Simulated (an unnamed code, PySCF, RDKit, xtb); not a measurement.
# SiH4SO2: a search for the lowest isomer, part 2 of 2

Task: start from the formula SiH4SO2, draw up candidate structures, narrow them down in stages, and characterise the one that lies lowest at 298.15 K.

xtb, the unnamed code and PySCF; isolated molecules. The steps go on from the part before.

## (12) Putting it together

Energies in kcal/mol from c956a; G adds the thermal terms to the CCSD(T)/def2-TZVP energy.

| label | SMILES | spin | PBE0-D3(BJ)/def2-SVP | HF/def2-TZVP | MP2/def2-TZVP | CCSD(T)/def2-TZVP | G | share at equilibrium | T1 |
| --- | --- | --- | --- | --- | --- | --- | --- | --- | --- |
| c956a | O[SiH](O)S | singlet | 0.0 | 0.0 | 0.0 | 0.0 | 0.0 | 100.0 % | 0.012 |
| c213b | O[SiH2]OS | singlet | 52.1 | 49.4 | 51.3 | 48.9 | 47.4 | < 0.1 % | 0.013 |
| c337 | [O][SiH]([OH2])[SH] ‡ | singlet | 44.7 | 57.0 | 46.6 | 47.7 | 48.0 | < 0.1 % | 0.015 |

‡ marks the bonded skeleton alone, with all bonds drawn single: no Lewis structure was assigned that passes a check against the bond lengths.

Lowest found: c956a, `O[SiH](O)S`, a singlet of point group C1. Bond lengths: O1–Si4 1.655 Å, O2–Si4 1.647 Å, S3–Si4 2.149 Å, O1–H5 0.962 Å, Si4–H6 1.482 Å, O2–H7 0.963 Å, S3–H8 1.351 Å. Angles: O1–Si4–O2 108.2°, O1–Si4–S3 105.4°, O2–Si4–S3 114.1°, O1–Si4–H6 114.6°, O2–Si4–H6 104.7°, S3–Si4–H6 110.1°, Si4–O1–H5 117.4°, Si4–O2–H7 116.5°, Si4–S3–H8 94.1°.

```xyz
8

O     1.3722   -0.8126   -0.7545
O     0.1273    1.1990   -2.0007
S     2.7085    1.8686   -0.2373
Si    0.9016    0.7673   -0.6127
H     2.0008   -1.1461   -0.1077
H    -0.0834    1.0240    0.4641
H     0.6251    1.1026   -2.8190
H     2.0594    2.9776    0.1800
```

## (13) Density, orbitals and dipole (PBE0/def2-TZVPD)

File input.yaml:

```yaml
basis:
  gaussian:
    orbitals: def2-TZVPD
crystal:
  periodic: [false, false, false]
  atoms:
    - {symbol: O, position_ang: [1.372225, -0.812589, -0.754543]}
    - {symbol: O, position_ang: [0.127287, 1.198990, -2.000736]}
    - {symbol: S, position_ang: [2.708451, 1.868634, -0.237278]}
    - {symbol: Si, position_ang: [0.901640, 0.767297, -0.612728]}
    - {symbol: H, position_ang: [2.000803, -1.146131, -0.107715]}
    - {symbol: H, position_ang: [-0.083428, 1.024026, 0.464119]}
    - {symbol: H, position_ang: [0.625136, 1.102557, -2.818959]}
    - {symbol: H, position_ang: [2.059356, 2.977627, 0.179956]}
hamiltonian:
  xc: {name: PBE0}
output: {forces: true, orbitals: {seedname: orbitals}}
```

Started as:

```console
$ dft run input.yaml --threads 2 --pin off --max-ram 4350MiB --events-out events.jsonl --progress --plain --runs-dir runs
```

Output, cut to the lines that bear on the results:

```text
Warning: RAYON_NUM_THREADS=2 ignored (pool sized by the plan → 2); use --threads N
Functional definition: PBE0
  name "PBE0"
[...]
1183 factors; their error is unknown
[...]
mean field -22866.95173456 eV, -840.3449764684 hartree, gradient 6.2e-5 eV, S^2 0.000000; 0 other end points of the search recorded, 0 dependent functions left out
[...]
reference -22866.95178486 eV, -840.3449783169 hartree; 25, 25 occupied and 180, 180 virtual orbitals, 1183 factors
[...]
Atom 3 at     0.901640     0.767297    -0.612728 Å, force    -0.009144    -0.158158    -0.376769 eV/Å
Atom 4 at     2.000803    -1.146131    -0.107715 Å, force    -0.087153     0.053261    -0.087442 eV/Å
Atom 5 at    -0.083428     1.024026     0.464119 Å, force     0.071793    -0.054944    -0.095796 eV/Å
Atom 6 at     0.625136     1.102557    -2.818959 Å, force    -0.078179     0.032442     0.102174 eV/Å
Atom 7 at     2.059356     2.977627     0.179956 Å, force     0.075086    -0.155404    -0.067379 eV/Å
Dipole moment:     0.153683    -0.001403     0.090963 e Å
```

It took 6.3 s on 2 threads of Arm Neoverse V1, shared host.

## (14) Frequencies after a tight-binding relaxation (GFN2-xTB)

File start.xyz:

```xyz
8
c956a
O      1.372225    -0.812589    -0.754543
O      0.127287     1.198990    -2.000736
S      2.708451     1.868634    -0.237278
Si     0.901640     0.767297    -0.612728
H      2.000803    -1.146131    -0.107715
H     -0.083428     1.024026     0.464119
H      0.625136     1.102557    -2.818959
H      2.059356     2.977627     0.179956
```

Started as:

```console
$ xtb start.xyz --gfn 2 --ohess tight
```

Output, cut to the lines that bear on the results:

```text
[...]
         ::                     SUMMARY                     ::
         :::::::::::::::::::::::::::::::::::::::::::::::::::::
         :: total energy             -15.269793773072 Eh    ::
         :: gradient norm              0.000523847994 Eh/a0 ::
         :: HOMO-LUMO gap              5.364212744289 eV    ::
         ::.................................................::
         :: SCC energy               -15.363196864335 Eh    ::
         :: -> isotropic ES            0.068885465629 Eh    ::
         :: -> anisotropic ES         -0.000330230255 Eh    ::
         :: -> anisotropic XC          0.000141538369 Eh    ::
         :: -> dispersion             -0.004466679409 Eh    ::
         :: repulsion energy           0.093403091264 Eh    ::
         :: add. restraining           0.000000000000 Eh    ::
         :: total charge               0.000000000000 e     ::
         :::::::::::::::::::::::::::::::::::::::::::::::::::::
[...]
          | TOTAL ENERGY              -15.269793773073 Eh   |
          | TOTAL ENTHALPY            -15.217389330162 Eh   |
          | TOTAL FREE ENERGY         -15.255379569704 Eh   |
          | GRADIENT NORM               0.000523871618 Eh/α |
[...]
```

## (15) Electronic excitations (TD-B3LYP/def2-SVPD)

An in-house driver calls PySCF's response routines at TD-B3LYP/def2-SVPD; it has no typed input.

Output:

```text
coarse grid: 7904 points
cycle   1  E = -840.1015257726  dE =  4.217e-01  |g| = 9.762e-01  |ddm| = 3.257e+00
cycle   2  E = -839.6942297832  dE =  4.073e-01  |g| = 1.735e+00  |ddm| = 2.499e+00
cycle   3  E = -840.2807734546  dE = -5.865e-01  |g| = 1.051e-01  |ddm| = 1.619e+00
cycle   4  E = -840.2832151615  dE = -2.442e-03  |g| = 4.982e-02  |ddm| = 2.288e-01
cycle   5  E = -840.2839519722  dE = -7.368e-04  |g| = 8.047e-03  |ddm| = 8.757e-02
cycle   6  E = -840.2839684710  dE = -1.650e-05  |g| = 2.825e-03  |ddm| = 1.357e-02
cycle   7  E = -840.2839699208  dE = -1.450e-06  |g| = 1.107e-03  |ddm| = 3.547e-03
final grid: 67576 points
cycle   8  E = -840.3880518686  dE = -1.458e-05  |g| = 2.372e-03  |ddm| = 2.442e-02
cycle   9  E = -840.3880500446  dE =  1.824e-06  |g| = 3.980e-03  |ddm| = 5.539e-03
cycle  10  E = -840.3880529880  dE = -2.943e-06  |g| = 2.149e-04  |ddm| = 3.421e-03
cycle  11  E = -840.3880529976  dE = -9.672e-09  |g| = 8.922e-05  |ddm| = 4.042e-04
cycle  12  E = -840.3880529994  dE = -1.771e-09  |g| = 3.078e-05  |ddm| = 1.417e-04
cycle  13  E = -840.3880529996  dE = -1.949e-10  |g| = 8.948e-06  |ddm| = 4.070e-05
converged SCF energy = -840.3880529996

Static polarisability (au): isotropic 56.131, principal 51.505 53.195 63.692

Singlet excitations
state   eV       nm        f      main configurations
  1   5.9247    209.3   0.01982   H->L 0.91
  2   6.6974    185.1   0.04324   H->L+2 0.43, H->L+3 0.42
  3   6.7714    183.1   0.01645   H->L+1 0.59, H->L+2 0.29, H->L+3 0.10
  4   7.0015    177.1   0.02523   H->L+3 0.41, H->L+1 0.26, H->L+2 0.19
  5   7.1721    172.9   0.00629   H-1->L 0.89
  6   7.7189    160.6   0.00105   H->L+4 0.81, H->L+5 0.10
  7   7.7849    159.3   0.00671   H-1->L+1 0.76, H-2->L 0.10
  8   7.9038    156.9   0.00527   H-1->L+2 0.54, H->L+5 0.26

Triplet excitations (Tamm-Dancoff, eV): 5.5658 6.3683 6.5572
```

The roots found:

| excited state | energy (eV) | strength |
| --- | --- | --- |
| 1 | 5.925 | 0.0198 |
| 2 | 6.697 | 0.0432 |
| 3 | 6.771 | 0.0164 |
| 4 | 7.002 | 0.0252 |
| 5 | 7.172 | 0.0063 |
| 6 | 7.719 | 0.0010 |
| 7 | 7.785 | 0.0067 |
| 8 | 7.904 | 0.0053 |

## (16) NMR shieldings (GIAO PBE0/pcSseg-1)

An in-house driver calls PySCF's response routines at GIAO PBE0/pcSseg-1; it has no typed input.

Output:

```text
coarse grid: 7904 points
cycle   1  E = -839.9901770898  dE =  4.175e-01  |g| = 9.481e-01  |ddm| = 2.566e+00
cycle   2  E = -839.7748345115  dE =  2.153e-01  |g| = 1.439e+00  |ddm| = 1.670e+00
cycle   3  E = -840.1497598287  dE = -3.749e-01  |g| = 8.547e-02  |ddm| = 1.138e+00
cycle   4  E = -840.1513406479  dE = -1.581e-03  |g| = 3.428e-02  |ddm| = 1.297e-01
cycle   5  E = -840.1516120771  dE = -2.714e-04  |g| = 5.056e-03  |ddm| = 4.493e-02
cycle   6  E = -840.1516176114  dE = -5.534e-06  |g| = 1.589e-03  |ddm| = 7.054e-03
final grid: 67576 points
cycle   7  E = -840.1952463316  dE = -1.392e-05  |g| = 7.333e-03  |ddm| = 1.599e-02
cycle   8  E = -840.1952380677  dE =  8.264e-06  |g| = 1.013e-02  |ddm| = 1.102e-02
cycle   9  E = -840.1952550507  dE = -1.698e-05  |g| = 7.733e-04  |ddm| = 6.405e-03
cycle  10  E = -840.1952551742  dE = -1.235e-07  |g| = 9.008e-05  |ddm| = 8.526e-04
cycle  11  E = -840.1952551759  dE = -1.708e-09  |g| = 4.433e-05  |ddm| = 1.460e-04
cycle  12  E = -840.1952551763  dE = -4.570e-10  |g| = 1.292e-05  |ddm| = 4.578e-05
converged SCF energy = -840.1952551763

GIAO shielding tensors (ppm)
atom      isotropic    diamagn.    paramagn.     s11        s22        s33       span
  0 O      269.920     390.248    -120.328    235.761    276.114    297.885     62.124
  1 O      258.567     387.997    -129.430    227.150    253.644    294.907     67.757
  2 S      668.462    1056.828    -388.365    598.757    617.368    789.262    190.504
  3 Si     368.525     878.154    -509.630    331.151    369.393    405.031     73.880
  4 H       29.798      31.418      -1.620     21.855     25.614     41.925     20.069
  5 H       26.058      30.480      -4.422     22.359     23.750     32.064      9.704
  6 H       29.116      29.161      -0.045     22.229     24.270     40.850     18.621
  7 H       30.525      29.018       1.507     23.673     26.764     41.138     17.465
```

Isotropic shieldings, averaged over atoms that the bond graph makes equivalent (absolute, not shifts):

| atoms | shielding (ppm) |
| --- | --- |
| O1, O2 | 264.2 |
| S3 | 668.5 |
| Si4 | 368.5 |
| H5, H7 | 29.46 |
| H6 | 26.06 |
| H8 | 30.52 |

## (17) The cation at the same geometry (PBE0/def2-TZVPD)

File input.yaml:

```yaml
crystal:
  periodic: [false, false, false]
  atoms:
    - symbol: O
      position_ang: [1.372225, -0.812589, -0.754543]
    - symbol: O
      position_ang: [0.127287, 1.198990, -2.000736]
    - symbol: S
      position_ang: [2.708451, 1.868634, -0.237278]
    - symbol: Si
      position_ang: [0.901640, 0.767297, -0.612728]
    - symbol: H
      position_ang: [2.000803, -1.146131, -0.107715]
    - symbol: H
      position_ang: [-0.083428, 1.024026, 0.464119]
    - symbol: H
      position_ang: [0.625136, 1.102557, -2.818959]
    - symbol: H
      position_ang: [2.059356, 2.977627, 0.179956]
basis:
  gaussian: {orbitals: def2-TZVPD}
total_charge: 1
magnetization: {spin_polarized: true, initial_magnetization: 1}
hamiltonian: {xc: {name: PBE0}}
```

Started as:

```console
$ dft run input.yaml --threads 2 --pin off --max-ram 4350MiB --events-out events.jsonl --progress --plain --runs-dir runs
```

Output, cut to the lines that bear on the results:

```text
Warning: RAYON_NUM_THREADS=2 ignored (pool sized by the plan → 2); use --threads N
Functional definition: PBE0
  name "PBE0"
[...]
1183 factors; their error is unknown
[...]
mean field -22856.93735203 eV, -839.9769546986 hartree, gradient 2.4e-5 eV, S^2 0.756340; 2 other end points of the search recorded, 0 dependent functions left out
reference -22856.93739433 eV, -839.9769562529 hartree; 25, 24 occupied and 180, 181 virtual orbitals, 1183 factors
Total energy: -22856.93739433 eV, -839.9769562529 hartree
```

It took 13 s on 2 threads of Arm Neoverse V1, shared host; peak memory 0.65 GiB.

Difference from the parent: 10.01 eV.

## (18) The anion at the same geometry (PBE0/def2-TZVPD)

input.yaml, as its differences from that of step 17:

```diff
@@ -20,5 +20,11 @@
 basis:
-  gaussian: {orbitals: def2-TZVPD}
-total_charge: 1
-magnetization: {spin_polarized: true, initial_magnetization: 1}
-hamiltonian: {xc: {name: PBE0}}
+  gaussian:
+    orbitals: def2-TZVPD
+scf:
+  lower_state_search: off
+magnetization:
+  spin_polarized: true
+  initial_magnetization: 1
+total_charge: -1
+hamiltonian:
+  xc: pbe0
```

Started as:

```console
$ dft run input.yaml --threads 2 --pin off --max-ram 4350MiB --events-out events.jsonl --progress --plain --runs-dir runs
```

Output, cut to the lines that bear on the results:

```text
Warning: RAYON_NUM_THREADS=2 ignored (pool sized by the plan → 2); use --threads N
Functional definition: PBE0
  name "PBE0"
[...]
1183 factors; their error is unknown
[...]
mean field -22866.31123915 eV, -840.3214386964 hartree, gradient 6.6e-6 eV, S^2 0.750403; 0 other end points of the search recorded, 0 dependent functions left out
reference -22866.31126936 eV, -840.3214398065 hartree; 26, 25 occupied and 179, 180 virtual orbitals, 1183 factors
Total energy: -22866.31126936 eV, -840.3214398065 hartree
Checks for a lower state left out: stability, starts, cluster_reference, orbital_swaps, neighbouring_geometries, increment
```

It took 7.8 s on 2 threads of Arm Neoverse V1, shared host.

Parent less the species with the added electron: -0.64 eV. The extra electron isn't bound at this geometry, so the number measures the basis, not the molecule.

## (19) The triplet at the same geometry (PBE0/def2-TZVPD)

File input.yaml:

```yaml
crystal:
  periodic: [false, false, false]
  atoms:
    - {symbol: O, position_ang: [1.372225, -0.812589, -0.754543]}
    - {symbol: O, position_ang: [0.127287, 1.198990, -2.000736]}
    - {symbol: S, position_ang: [2.708451, 1.868634, -0.237278]}
    - {symbol: Si, position_ang: [0.901640, 0.767297, -0.612728]}
    - {symbol: H, position_ang: [2.000803, -1.146131, -0.107715]}
    - {symbol: H, position_ang: [-0.083428, 1.024026, 0.464119]}
    - {symbol: H, position_ang: [0.625136, 1.102557, -2.818959]}
    - {symbol: H, position_ang: [2.059356, 2.977627, 0.179956]}
basis:
  gaussian:
    orbitals: def2-TZVPD
magnetization:
  spin_polarized: true
  initial_magnetization: 2
hamiltonian:
  xc: pbe0
```

Started as:

```console
$ dft run input.yaml --threads 2 --pin off --max-ram 4350MiB --events-out events.jsonl --progress --plain --runs-dir runs
```

Output, cut to the lines that bear on the results:

```text
Warning: RAYON_NUM_THREADS=2 ignored (pool sized by the plan → 2); use --threads N
Functional definition: PBE0
  name "PBE0"
[...]
1183 factors; their error is unknown
[...]
mean field -22861.39383499 eV, -840.1407274266 hartree, gradient 5.3e-5 eV, S^2 2.006886; 4 other end points of the search recorded, 0 dependent functions left out
reference -22861.39388669 eV, -840.1407293265 hartree; 26, 24 occupied and 179, 181 virtual orbitals, 1183 factors
Total energy: -22861.39388669 eV, -840.1407293265 hartree
```

Wall time 14 s (2 threads of Arm Neoverse V1, shared host); peak memory 0.65 GiB.

It lies 5.56 eV above the singlet.

## (20) Stability of the closed-shell solution (PBE0/def2-SVP)

File job.py:

```python
from pyscf import gto, dft

molecule = gto.M(
    atom='''
O    1.372225  -0.812589  -0.754543
O    0.127287   1.198990  -2.000736
S    2.708451   1.868634  -0.237278
Si   0.901640   0.767297  -0.612728
H    2.000803  -1.146131  -0.107715
H   -0.083428   1.024026   0.464119
H    0.625136   1.102557  -2.818959
H    2.059356   2.977627   0.179956
''',
    basis='def2-svp',
    charge=0,
    max_memory=3100,
    verbose=3,
)

mf = dft.RKS(molecule)
mf.xc = 'pbe0'
mf = mf.density_fit(auxbasis='def2-universal-jkfit')
mf.max_cycle = 100
mf.grids.level = 3
mf.kernel()
if not mf.converged:
    mf = mf.newton().run(mf.mo_coeff, mf.mo_occ)

e_final = mf.e_tot
print('E = %.10f Eh' % e_final)
mo_i, mo_e, stable_i, stable_e = mf.stability(internal=True, external=True, return_status=True)
print('stable: internal', stable_i, 'external', stable_e)
```

Started as:

```console
$ OMP_NUM_THREADS=2 python job.py
```

Output:

```text
converged SCF energy = -839.899510578764
E = -839.8995105788 Eh
<class 'pyscf.df.df_jk.DFRKS'> wavefunction is stable in the internal stability analysis
<class 'pyscf.df.df_jk.DFRKS'> wavefunction is stable in the real -> complex stability analysis
<class 'pyscf.df.df_jk.DFRKS'> wavefunction is stable in the RHF/RKS -> UHF/UKS stability analysis
stable: internal True external True
```

## (21) Results

This closing draws on all 2 parts.

| quantity | value |
| --- | --- |
| lowest structure found | O[SiH](O)S, singlet, C1 |
| next finalist | O[SiH2]OS, singlet, 47.4 kcal/mol higher in G |
| share at equilibrium, among the finalists | 100.0 % |
| funnel | 48 starts, 35 minima at GFN2-xTB, 8 screening runs (3 of them triplets), 2 rescued, 3 relaxed, 3 ranked |
| harmonic wavenumbers, lowest and highest (PBE0-D3(BJ)/def2-SVP) | 141 and 3935 cm⁻¹ |
| rotational constants, same geometry | 0.2198, 0.1088, 0.08137 cm⁻¹ |
| dipole moment (PBE0/def2-TZVPD) | 0.86 D |
| HOMO energy (PBE0/def2-TZVPD) | -7.73 eV |
| LUMO energy (PBE0/def2-TZVPD) | -0.37 eV |
| HOMO–LUMO gap (PBE0/def2-TZVPD) | 7.37 eV |
| lowest excitation (TD-B3LYP/def2-SVPD) | 5.92 eV (f = 0.020) |
| strongest of the states computed, same level | 6.70 eV (f = 0.043) |
| lowest triplet excitation, same level, Tamm-Dancoff | 5.57 eV |
| vertical ionisation energy | 10.01 eV |
| vertical electron affinity | -0.64 eV (unbound: the value depends on the basis) |
| vertical triplet less singlet | +5.56 eV |

In words: The lowest structure found is `O[SiH](O)S`. The margin of 47.4 kcal/mol over the next finalist is beyond the usual error of the last level; it says nothing of structures that weren't ranked. PBE0-D3(BJ)/def2-SVP, HF/def2-TZVP and MP2/def2-TZVP already put its bonding pattern lowest among the structures in one piece. Lowest found is not proven lowest: the search is finite, and each finalist counts with one conformer. Patterns outside the rules of the enumeration were met only by chance.
